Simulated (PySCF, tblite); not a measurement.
# C₅H₆BNO₃: geometry, infrared bands and NMR shifts

Aim: predict the infrared bands and NMR shifts of C₅H₆BNO₃ (`N#CC1=C(B(O)O)CCO1`).

Computed with tblite 0.8.0 and PySCF 2.14.0, with density-fitted response routines of our own, on a single molecule in the gas phase. Atoms count from 0, in the outputs and in this text.

## 1. Starting geometry

16 atoms, charge 0, multiplicity 1; geometry from: force field or distance geometry start.

Bonds of the start (Å): N0–C1 1.17, C1–C2 1.44, C2–C3 1.33, C3–B4 1.56, B4–O5 1.48, B4–O6 1.46, C3–C7 1.50, C7–C8 1.53, C8–O9 1.43, O9–C2 1.42, O5–H10 0.99, O6–H11 1.00, C7–H12 1.12, C7–H13 1.09, C8–H14 1.11, C8–H15 1.09.

## 2. Optimising the geometry with GFN2-xTB

The job: settings as JSON, then the geometry in Å.

```
{"job": {"kind": "relax", "xc": "GFN2-xTB", "basis": "xTB"}, "charge": 0, "multiplicity": 1}
N      1.356000     3.057000    -1.053800
C      0.620900     2.235500    -0.675500
C     -0.253600     1.209900    -0.166500
C      0.075200    -0.043900     0.114600
B      1.469000    -0.728000     0.015000
O      1.848600    -1.556300    -1.145100
O      2.501700    -0.192900     0.895100
C     -1.136400    -0.781100     0.614600
C     -2.190400     0.030700    -0.144700
O     -1.643800     1.332400     0.108000
H      2.759100    -1.348600    -1.466800
H      2.244100    -0.494100     1.807800
H     -1.246700    -0.544600     1.699800
H     -1.151000    -1.844300     0.363100
H     -2.051600    -0.226900    -1.213500
H     -3.208600    -0.095900     0.236500
```

On the command line:

```sh
$ OMP_NUM_THREADS=1 python probes_run.py task.json out
```

One launch serves the whole session: the jobs run in the order shown.

Output:

```text
step      E/eV     max force
  0    -818.63238    3.321
  1    -819.06752    5.832
  2    -819.03149    5.410
  3    -819.48300    1.345
  4    -819.58148    1.234
  5    -819.76993    1.599
  6    -819.85863    1.144
  7    -819.95181    0.970
  8    -820.03452    1.057
  9    -820.09459    0.920
 10    -820.12754    0.560
 11    -820.15122    0.379
 12    -820.16865    0.359
 13    -820.18119    0.237
 14    -820.18768    0.611
 15    -820.19687    0.226
 16    -820.20209    0.203
 17    -820.21067    0.220
 18    -820.21646    0.227
 19    -820.22814    0.248
 20    -820.23577    0.210
 21    -820.24190    0.201
 22    -820.24711    0.194
 23    -820.25304    0.215
 24    -820.25932    0.194
 25    -820.26484    0.224
 26    -820.26917    0.198
 27    -820.27341    0.181
 28    -820.27834    0.195
 29    -820.28274    0.125
 30    -820.28558    0.133
 31    -820.28744    0.119
 32    -820.28958    0.130
 33    -820.29223    0.141
 34    -820.29454    0.116
 35    -820.29641    0.111
 36    -820.29863    0.149
 37    -820.30148    0.165
 38    -820.30472    0.183
 39    -820.30780    0.179
 40    -820.31113    0.151
 41    -820.31487    0.277
 42    -820.32042    0.249
 43    -820.32571    0.170
 44    -820.33300    0.175
 45    -820.33593    0.160
 46    -820.34118    0.122
 47    -820.34251    0.109
 48    -820.34375    0.090
 49    -820.34463    0.071
 50    -820.34567    0.054
 51    -820.34608    0.038
 52    -820.34649    0.041
 53    -820.34678    0.045
 54    -820.34714    0.037
 55    -820.34747    0.042
 56    -820.34777    0.049
 57    -820.34809    0.047
 58    -820.34852    0.044
 59    -820.34902    0.040
 60    -820.34949    0.036
 61    -820.34988    0.050
 62    -820.35027    0.051
 63    -820.35068    0.043
 64    -820.35108    0.042
 65    -820.35148    0.054
 66    -820.35199    0.066
 67    -820.35276    0.066
 68    -820.35383    0.071
 69    -820.35490    0.066
 70    -820.35590    0.078
 71    -820.35689    0.083
 72    -820.35801    0.088
 73    -820.35910    0.099
 74    -820.36011    0.103
 75    -820.36100    0.079
 76    -820.36205    0.070
 77    -820.36314    0.068
 78    -820.36384    0.095
 79    -820.36449    0.069
 80    -820.36526    0.071
 81    -820.36727    0.112
 82    -820.36902    0.111
 83    -820.37207    0.103
 84    -820.37509    0.134
 85    -820.37815    0.154
 86    -820.38206    0.146
 87    -820.38513    0.268
 88    -820.39065    0.237
 89    -820.39738    0.212
 90    -820.40783    0.453
 91    -820.41308    0.385
 92    -820.42413    0.456
 93    -820.43158    0.582
 94    -820.43805    0.369
 95    -820.44025    0.612
 96    -820.44919    0.567
 97    -820.44541    0.966
 98    -820.45762    0.189
 99    -820.46000    0.217
100    -820.46307    0.491
101    -820.46943    0.223
102    -820.47458    0.435
103    -820.48171    0.527
104    -820.49144    0.349
105    -820.49882    0.346
106    -820.50241    0.466
107    -820.50631    0.401
108    -820.50996    0.285
109    -820.51452    0.201
110    -820.51712    0.148
111    -820.51965    0.128
112    -820.52146    0.102
113    -820.52251    0.118
114    -820.52368    0.105
115    -820.52476    0.089
116    -820.52564    0.061
117    -820.52625    0.061
118    -820.52709    0.070
119    -820.52786    0.112
120    -820.52864    0.080
121    -820.52942    0.061
122    -820.53002    0.073
123    -820.53062    0.058
124    -820.53124    0.057
125    -820.53172    0.061
126    -820.53205    0.060
127    -820.53233    0.058
128    -820.53254    0.048
129    -820.53274    0.049
130    -820.53297    0.045
131    -820.53319    0.036
132    -820.53336    0.023
133    -820.53349    0.023
134    -820.53357    0.028
135    -820.53364    0.028
136    -820.53371    0.025
137    -820.53375    0.014
138    -820.53377    0.012
139    -820.53379    0.009
```

Along the way: (not every step is listed) (the energy doesn't fall at every step)

```csv
step,energy from step 0 (eV),largest force (eV/Å)
0,0.0000,3.3211
1,-0.4351,5.8325
2,-0.3991,5.4096
3,-0.8506,1.3451
4,-0.9491,1.2343
5,-1.1376,1.5993
6,-1.2262,1.1445
7,-1.3194,0.9704
8,-1.4021,1.0567
20,-1.6034,0.2102
32,-1.6572,0.1300
44,-1.7006,0.1747
56,-1.7154,0.0491
68,-1.7215,0.0712
80,-1.7329,0.0714
92,-1.7917,0.4564
104,-1.8591,0.3493
116,-1.8933,0.0615
128,-1.9002,0.0481
134,-1.9012,0.0284
135,-1.9013,0.0281
136,-1.9013,0.0249
137,-1.9014,0.0137
138,-1.9014,0.0117
139,-1.9014,0.0092
```

Distances of close pairs at the start and the end, largest changes first:

```csv
bond,before (Å),after (Å),change (Å)
B4–O5,1.475,1.351,-0.124
B4–O6,1.459,1.356,-0.102
C2–O9,1.422,1.360,-0.062
O6–H11,0.995,0.956,-0.039
C1–C2,1.441,1.409,-0.032
O5–H10,0.988,0.958,-0.030
C7–H12,1.116,1.090,-0.026
C2–C3,1.326,1.350,+0.024
```

The final coordinates are the input of the step that follows.

## 3. Infrared spectrum with GFN2-xTB

The job: settings as JSON, then the geometry in Å.

```
{"job": {"kind": "ir", "xc": "GFN2-xTB", "basis": "xTB"}, "charge": 0, "multiplicity": 1}
N      1.296355     3.189377    -0.071985
C      0.561427     2.307840    -0.052980
C     -0.279495     1.177725    -0.028378
C      0.131929    -0.108099     0.003476
B      1.592951    -0.674855     0.018766
O      1.724669    -2.019356     0.032442
O      2.717544     0.082898     0.019049
C     -1.114379    -0.959748     0.017823
C     -2.245153     0.085656    -0.006671
O     -1.625591     1.371833    -0.038544
H      2.636051    -2.315035     0.037930
H      2.631964     1.035310     0.006215
H     -1.141579    -1.586540     0.909558
H     -1.136067    -1.620889    -0.849027
H     -2.879836    -0.000902    -0.893417
H     -2.878388     0.043729     0.884333
```

Output:

```text
mode    cm-1     km/mol
  1      48.6      3.59
  2      88.5      0.16
  3     110.9      7.66
  4     124.0      0.03
  5     166.8      0.02
  6     190.1      2.12
  7     318.2      7.65
  8     370.7      3.26
  9     386.9     14.34
 10     504.8     13.84
 11     549.1      0.06
 12     571.6     17.47
 13     575.0     85.32
 14     592.6     28.06
 15     608.4      0.57
 16     636.8    323.02
 17     752.1      5.58
 18     834.0      0.00
 19     946.9    178.53
 20     951.2    196.18
 21     982.4      3.86
 22    1009.4    107.06
 23    1026.9      0.49
 24    1048.5     33.55
 25    1108.2     63.48
 26    1146.4      2.38
 27    1190.5      1.12
 28    1230.5    378.09
 29    1262.4     61.54
 30    1285.2    310.59
 31    1303.3    181.93
 32    1320.4      2.26
 33    1462.7      9.57
 34    1485.9      4.60
 35    1604.1    155.04
 36    2362.2    237.57
 37    2935.2     23.91
 38    2960.7     33.15
 39    2976.9     26.11
 40    3000.8     19.18
 41    3616.2     24.19
 42    3629.9     23.40
```

The strongest bands and the atoms that carry them (share of the mass-weighted mode):

```csv
cm⁻¹,km/mol,atoms
637,323.0,"H10 65 %, B4 15 %, O5 11 %"
947,178.5,"O5 28 %, H10 23 %, O6 13 %, H11 13 %"
951,196.2,"H11 63 %, H10 20 %, O6 12 %"
1230,378.1,"C2 26 %, C7 15 %, H13 13 %, H12 13 %"
1285,310.6,"B4 63 %, O5 14 %"
1303,181.9,"B4 26 %, C3 25 %, C7 17 %"
1604,155.0,"C2 50 %, C3 47 %"
2362,237.6,"C1 60 %, N0 39 %"
```

## 4. NMR shieldings: PBE0/pcSseg-1

Settings changed since step 3:

```diff
@@ -1,2 +1,2 @@
-{"job": {"kind": "ir", "xc": "GFN2-xTB", "basis": "xTB"}, "charge": 0, "multiplicity": 1}
+{"job": {"kind": "nmr", "xc": "PBE0", "basis": "pcSseg-1"}, "charge": 0, "multiplicity": 1}
 N      1.296355     3.189377    -0.071985
```

Method: GIAO PBE0/pcSseg-1 NMR shielding, non-relativistic, gas phase.

Output:

```text
coarse grid: 14560 points
cycle   1  E = -498.6007572870  dE =  1.836e+00  |g| = 1.023e+00  |ddm| = 3.920e+00
cycle   2  E = -498.2962682473  dE =  3.045e-01  |g| = 1.627e+00  |ddm| = 1.853e+00
cycle   3  E = -498.7737194776  dE = -4.775e-01  |g| = 3.057e-01  |ddm| = 1.289e+00
cycle   4  E = -498.7916676754  dE = -1.795e-02  |g| = 1.093e-01  |ddm| = 2.930e-01
cycle   5  E = -498.7941080160  dE = -2.440e-03  |g| = 1.731e-02  |ddm| = 9.568e-02
cycle   6  E = -498.7941752625  dE = -6.725e-05  |g| = 5.277e-03  |ddm| = 2.195e-02
cycle   7  E = -498.7941805888  dE = -5.326e-06  |g| = 1.540e-03  |ddm| = 4.943e-03
final grid: 144096 points
cycle   8  E = -498.8818066167  dE = -3.826e-05  |g| = 1.352e-02  |ddm| = 3.530e-02
cycle   9  E = -498.8817495699  dE =  5.705e-05  |g| = 2.219e-02  |ddm| = 2.288e-02
cycle  10  E = -498.8818382345  dE = -8.866e-05  |g| = 2.764e-03  |ddm| = 1.600e-02
cycle  11  E = -498.8818401153  dE = -1.881e-06  |g| = 4.780e-04  |ddm| = 2.774e-03
cycle  12  E = -498.8818401585  dE = -4.316e-08  |g| = 1.860e-04  |ddm| = 4.604e-04
cycle  13  E = -498.8818401638  dE = -5.304e-09  |g| = 9.634e-05  |ddm| = 1.879e-04
cycle  14  E = -498.8818401656  dE = -1.782e-09  |g| = 3.284e-05  |ddm| = 8.712e-05
cycle  15  E = -498.8818401658  dE = -2.324e-10  |g| = 7.041e-06  |ddm| = 3.086e-05
converged SCF energy = -498.8818401658

GIAO shielding tensors (ppm)
atom      isotropic    diamagn.    paramagn.     s11        s22        s33       span
  0 N      -59.775     341.385    -401.160   -221.993   -179.520    222.188    444.181
  1 C       67.368     262.663    -195.295    -49.546    -39.853    291.502    341.048
  2 C       40.392     254.366    -213.973    -57.670     89.152     89.695    147.366
  3 C       52.306     260.535    -208.228    -55.685     67.418    145.185    200.870
  4 B       76.782     194.828    -118.047     63.083     73.811     93.451     30.368
  5 O      218.549     386.468    -167.919    126.280    254.397    274.970    148.691
  6 O      221.709     388.077    -166.368    115.536    261.618    287.973    172.437
  7 C      149.010     248.892     -99.882    119.310    156.468    171.252     51.943
  8 C      114.263     244.630    -130.368     72.327     99.704    170.757     98.430
  9 O      183.323     397.269    -213.946    107.312    163.791    278.868    171.556
 10 H       27.454      29.424      -1.970     21.392     23.409     37.561     16.170
 11 H       26.236      34.297      -8.061     18.153     24.454     36.100     17.947
 12 H       28.507      30.121      -1.615     23.797     27.708     34.015     10.217
 13 H       28.493      30.125      -1.632     23.763     27.711     34.006     10.243
 14 H       27.053      27.934      -0.881     22.567     26.346     32.246      9.679
 15 H       27.062      27.951      -0.889     22.556     26.355     32.274      9.719
```

Wall time 64 s (1 thread of Arm Neoverse N1, shared host); peak memory 0.88 GiB.

Shifts follow as δ = σ(reference) − σ, with reference shieldings (ppm) from runs at the same level and on the same kind of geometry: 1H TMS 31.72, 13C TMS 186.9, 15N NH3 267.7, 17O H2O 336.1, 11B BF3·OEt2 100.1. The references are single molecules in the gas phase, so shifts against H2O, NH3, PH3, H3PO4 or CFCl3 are not on the usual liquid scales and can be off by tens of ppm. Atoms listed in one row are averaged.

```csv
atoms,environment,σ (ppm),δ (ppm),δ scaled to CDCl3
C2,alkene carbon bearing oxygen,40.4,146.5,141.1
C3,β carbon of an enol-ether or enamine type C=C,52.3,134.6,129.5
C1,nitrile carbon,67.4,119.6,114.8
C8,sp3 CH2 bonded to O,114.3,72.7,69.0
C7,allylic sp3 CH2,149.0,37.9,35.1
"H10, H11",hydrogen on an oxygen bonded to B,26.84,4.87,–
"H14, H15",hydrogen on an sp3 CH2 bonded to O,27.06,4.66,4.50
"H12, H13",hydrogen on an allylic sp3 CH2,28.50,3.22,3.14
N0,nitrile nitrogen,-59.8,327.5,–
B4,"boron bonded to C, 2 O",76.8,23.3,–
O9,ether oxygen,183.3,152.8,–
"O5, O6","oxygen bonded to B, H",220.1,115.9,–
```

The scaled column applies a straight-line fit of computed shieldings to shifts measured in CDCl3 (root-mean-square error 0.16 ppm for H, 1.9 ppm for C).

Charges from the same density, by scheme (e):

```csv
atoms,Mulliken,IAO,Hirshfeld,ESP fit
N0,-0.24,-0.22,-0.19,-0.40
C1,0.06,0.14,0.09,0.30
C2,0.31,0.17,0.08,0.11
C3,-0.42,-0.18,-0.09,-0.13
B4,0.61,0.48,0.23,0.56
"O5, O6",-0.41,-0.55,-0.26,-0.68
C7,-0.20,-0.27,-0.07,-0.01
C8,0.09,-0.06,0.02,-0.09
O9,-0.47,-0.33,-0.11,-0.24
```

Mayer bond orders: N0–C1 2.96, C1–C2 1.04, C2–C3 1.65, C3–B4 0.88, B4–O5 1.26, B4–O6 1.23, C3–C7 1.05, C7–C8 1.04, C8–O9 0.88, O9–C2 1.04.

Ring of atoms C2, C3, C7, C8, O9: NICS(0) -4.0, NICS(1) -2.2, NICS(1)zz -2.2 ppm (means of both faces).

## 5. Outcome

| quantity | value |
| --- | --- |
| strongest single infrared mode (GFN2-xTB) | 1230 cm⁻¹, 378 km/mol |
| zero-point energy (GFN2-xTB) | 70.4 kcal/mol |
| 13C shifts against TMS (PBE0/pcSseg-1) | 146.5, 134.6, 119.6, 72.7, 37.9 ppm |
| 1H shifts against TMS (PBE0/pcSseg-1, means over atoms taken as alike) | 4.87, 4.66, 3.22 ppm |
| 15N shifts against NH3 (PBE0/pcSseg-1) | 327.5 ppm |
| 11B shifts against BF3·OEt2 (PBE0/pcSseg-1) | 23.3 ppm |
| 17O shifts against H2O (PBE0/pcSseg-1, means over atoms taken as alike) | 152.8, 115.9 ppm |

What this shows: The optimisation took 139 steps and gained 1.901 eV; among the close pairs (by a distance rule), B4–O5 changed most, from 1.475 to 1.351 Å. All 42 modes are real, so the xTB geometry is a minimum. The strongest single mode, at 1230 cm⁻¹, has its largest shares on C2, C7, H13 and H12 (the list is cut at 4 atoms). Unscaled tight-binding wavenumbers are off by several per cent, some by more. Its intensities can rank the bands wrongly. The most deshielded carbon is C2 (alkene carbon bearing oxygen), at 146.5 ppm: an sp2 carbon further deshielded by the attached heteroatom. At PBE0/pcSseg-1: Shielding is most anisotropic at N0 (span 444 ppm, paramagnetic term -401 ppm).
